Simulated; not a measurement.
# AlBH4SeSi: rigid torsion scan

Wanted for AlBH4SeSi: a rigid torsion scan.

Program: an electronic-structure code through its Python package. The levels of theory stand in the script. These are calculated values, not measurements.

## 1. Starting point

Bond lengths: Al1–B2 2.004 Å, B2–Si3 1.973 Å, B2–Se4 2.128 Å, Si3–Se4 2.085 Å, Al1–H5 1.654 Å, Al1–H6 1.622 Å, Si3–H7 1.531 Å, Si3–H8 1.424 Å. Angles: Al1–B2–Si3 148.7°, Al1–B2–Se4 150.2°, Si3–B2–Se4 61.0°, B2–Al1–H5 120.5°, B2–Al1–H6 123.0°, H5–Al1–H6 116.5°, B2–Si3–Se4 63.2°, B2–Si3–H7 111.9°, B2–Si3–H8 114.4°, Se4–Si3–H7 113.1°, Se4–Si3–H8 120.1°, H7–Si3–H8 120.4°, B2–Se4–Si3 55.8°.

No structure file is read: the coordinates are typed or built in the script.

## 2. The code

Contents of run_torsion.py:

```python
import warnings

import dft as az
from ase import Atoms

SETTINGS = {
    "basis_set": "def2-SVP",
    "functional": "pbe0",
    "fmax": 0.02,
    "method": "mp2",
}

warnings.simplefilter("ignore", az.DeckWarning)

atoms = Atoms(["Al", "B", "Si", "Se", "H", "H", "H", "H"], positions=[
    (-0.8772, 1.7487, -0.4124),
    (-0.0699, -0.0859, -0.4094),
    (0.8023, -1.5418, 0.5958),
    (0.5661, -1.8252, -1.4567),
    (-1.5103, 2.3836, -1.8018),
    (-1.0031, 2.6616, 0.9228),
    (2.2364, -1.1819, 0.9925),
    (-0.0522, -2.2161, 1.5134),
])

first = (
    az.Crystal.molecule_from_ase(atoms).calculation()
    .basis(gaussian=SETTINGS["basis_set"])
    .functional(SETTINGS["functional"])
    .relax(force_tolerance=SETTINGS["fmax"], max_steps=80)
)
atoms.positions = first.run(threads=1, pin="off").report["positions_ang"]

start = atoms.get_dihedral(2, 1, 0, 4)
energies = {}
for turn in range(0, 360, 30):
    turned = atoms.copy()
    turned.set_dihedral(2, 1, 0, 4, start + turn, indices=[0, 4, 5])
    job = (
        az.Crystal.molecule_from_ase(turned).calculation()
        .basis(gaussian=SETTINGS["basis_set"])
        .correlation(SETTINGS["method"])
    )
    energies[round((start + turn) % 360)] = job.run(threads=1, pin="off").report["free_energy_ev"]
floor = min(energies.values())
print("dihedral Si2-B1-Al0-H4 (deg)   E - E(min) (kcal/mol)")
for angle, e in sorted(energies.items()):
    print(f"{angle:8d} {23.060548 * (e - floor):14.3f}  " + "#" * int(30 * (e - floor) / max(max(energies.values()) - floor, 1e-9)))
```

## 3. Launch

Run with:

```console
$ python run_torsion.py
```

Log:

```text
dihedral Si2-B1-Al0-H4 (deg)   E - E(min) (kcal/mol)
       1          2.532  ##############################
      31          1.899  ######################
      61          0.662  #######
      91          0.063
     121          0.656  #######
     151          1.893  ######################
     181          2.531  #############################
     211          1.867  ######################
     241          0.607  #######
     271          0.000
     301          0.603  #######
     331          1.863  ######################
```

It took 2.2 min on 1 thread of Arm Neoverse V1, shared host; peak memory 0.31 GiB.

## 4. How the relaxation of run 0 went

Relaxation path:

```csv
step,E - E(step 1) (eV),largest force component (eV/Å)
1,0.0000,3.3086
2,-0.9120,1.2469
3,-1.0273,0.4572
4,-1.0602,0.2626
5,-1.0635,0.0981
6,-1.0736,0.0718
7,-1.0832,0.2488
8,-1.0896,0.3866
9,-1.1116,0.2576
10,-1.1428,0.0958
11,-1.1585,0.1350
12,-1.1632,0.2783
13,-1.1661,0.2763
14,-1.1785,0.0931
15,-1.1817,0.0260
16,-1.1821,0.0319
17,-1.1822,0.0206
18,-1.1822,0.0040
```

Step 1 is the start.

Before: Bond lengths: Al1–B2 2.004 Å, B2–Si3 1.973 Å, B2–Se4 2.128 Å, Si3–Se4 2.085 Å, Al1–H5 1.654 Å, Al1–H6 1.622 Å, Si3–H7 1.531 Å, Si3–H8 1.424 Å. Angles: Al1–B2–Si3 148.7°, Al1–B2–Se4 150.2°, Si3–B2–Se4 61.0°, B2–Al1–H5 120.5°, B2–Al1–H6 123.0°, H5–Al1–H6 116.5°, B2–Si3–Se4 63.2°, B2–Si3–H7 111.9°, B2–Si3–H8 114.4°, Se4–Si3–H7 113.1°, Se4–Si3–H8 120.1°, H7–Si3–H8 120.4°, B2–Se4–Si3 55.8°.

After: Bond lengths: Al1–B2 2.091 Å, B2–Si3 1.971 Å, B2–Se4 1.925 Å, Si3–Se4 2.296 Å, Al1–H5 1.595 Å, Al1–H6 1.595 Å, Si3–H7 1.489 Å, Si3–H8 1.489 Å. Angles: Al1–B2–Si3 150.7°, Al1–B2–Se4 137.1°, Si3–B2–Se4 72.2°, B2–Al1–H5 120.7°, B2–Al1–H6 120.6°, H5–Al1–H6 118.7°, B2–Si3–Se4 53.0°, B2–Si3–H7 123.3°, B2–Si3–H8 123.4°, Se4–Si3–H7 114.3°, Se4–Si3–H8 114.3°, H7–Si3–H8 112.1°, B2–Se4–Si3 54.8°.

Run 0 is this relaxation; the runs after it count from 1.

## 5. The engine's runs

One row for each of the 12 runs:

```csv
run,turn (°),energy from run 1 (eV),iterations in all,CPU time (s)
1,0,0.0000,12,2.2
2,30,0.0261,12,2.2
3,60,0.0808,12,2.2
4,90,0.1098,12,2.3
5,120,0.0823,12,2.2
6,150,0.0287,12,2.2
7,180,0.0027,12,2.2
8,210,0.0285,12,2.2
9,240,0.0821,12,2.2
10,270,0.1097,12,2.3
11,300,0.0810,12,2.2
12,330,0.0263,12,2.2
```

## 6. What came out

| quantity | value |
| --- | --- |
| runs compared | 12 |
| range of energy | 0.110 eV |
| lowest point, turn (°) | 0 |

**Reading.** The lowest point lies at a turn of 0°, the highest 0.110 eV (10.6 kJ/mol) above it at 90°. The grid can miss the true lowest and highest points, and the rest of the molecule is held rigid. Run 0: After 17 moves the largest shift is 1.423 Å, of atom 5 (H). So large a move can change the bonding: the results belong to the relaxed structure. The scan is rigid and the energies are electronic, in a modest basis. With rigid groups the curve can differ much from the relaxed path, the start wasn't checked as a minimum of this torsion, and equivalent turns needn't return to the same energy. The start is relaxed with a density functional and scanned with the wavefunction method, so it isn't exactly that method's minimum.
